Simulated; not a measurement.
## CH3AlO2, SMILES O=[CH][AlH][OH]: a rigid torsion scan, step by step

With the program, Python API.

At the Python prompt:
```pycon
>>> import dft as az
>>> from ase import Atoms
>>> atoms = Atoms(["O", "C", "Al", "O", "H", "H", "H"], positions=[
...     (-1.1454, -1.9817, 0.7109),
...     (-0.7241, -1.1899, -0.1389),
...     (0.4015, 0.3058, 0.4045),
...     (1.218, 1.4435, -0.8454),
...     (-0.9338, -1.3497, -1.2071),
...     (0.7496, 0.5512, 1.9652),
...     (0.4955, 2.1528, -0.9349),
... ])
>>> first = az.Crystal.molecule_from_ase(atoms).calculation()
>>> first = first.basis(gaussian="6-31G*").functional("r2scan")
>>> first = first.relax(force_tolerance=0.02, max_steps=80)
>>> atoms.positions = first.run(threads=1, pin="off").report["positions_ang"]

>>> start = atoms.get_dihedral(1, 2, 3, 6)
>>> energies = {}
>>> for turn in range(0, 360, 40):
...     turned = atoms.copy()
...     turned.set_dihedral(1, 2, 3, 6, start + turn, indices=[3, 6])
...     calc = (
...         az.Crystal.molecule_from_ase(turned).calculation()
...         .basis(gaussian="6-31G*")
...         .functional("r2scan")
...     )
...     energies[round((start + turn) % 360)] = calc.run(threads=1, pin="off").report["free_energy_ev"]
...
>>> floor = min(energies.values())
>>> print("dihedral C1-Al2-O3-H6 (deg)   E - E(min) (eV)")
dihedral C1-Al2-O3-H6 (deg)   E - E(min) (eV)
>>> for angle, e in sorted(energies.items()):
...     print(f"{angle:8d} {(e - floor):14.3f}  " + "#" * int(30 * (e - floor) / max(max(energies.values()) - floor, 1e-9)))
...
      20          0.066  #########
      60          0.178  #########################
     100          0.206  ##############################
     140          0.082  ###########
     180          0.000
     220          0.082  ###########
     260          0.205  #############################
     300          0.178  #########################
     340          0.066  #########
```

The lowest point is at 180° and the highest at 100°, 0.206 eV (19.9 kJ/mol) above it, with the rest of the molecule held.

The scan is rigid and the energies are electronic, in a modest basis. With rigid groups the curve can differ much from the relaxed path, the start wasn't checked as a minimum of this torsion, and equivalent turns needn't return to the same energy. It ran for 73 s on 1 thread of Arm Neoverse V1 (shared host), peak memory 0.22 GiB.

(Lines on the test bed's own set-up are left out of the output.)
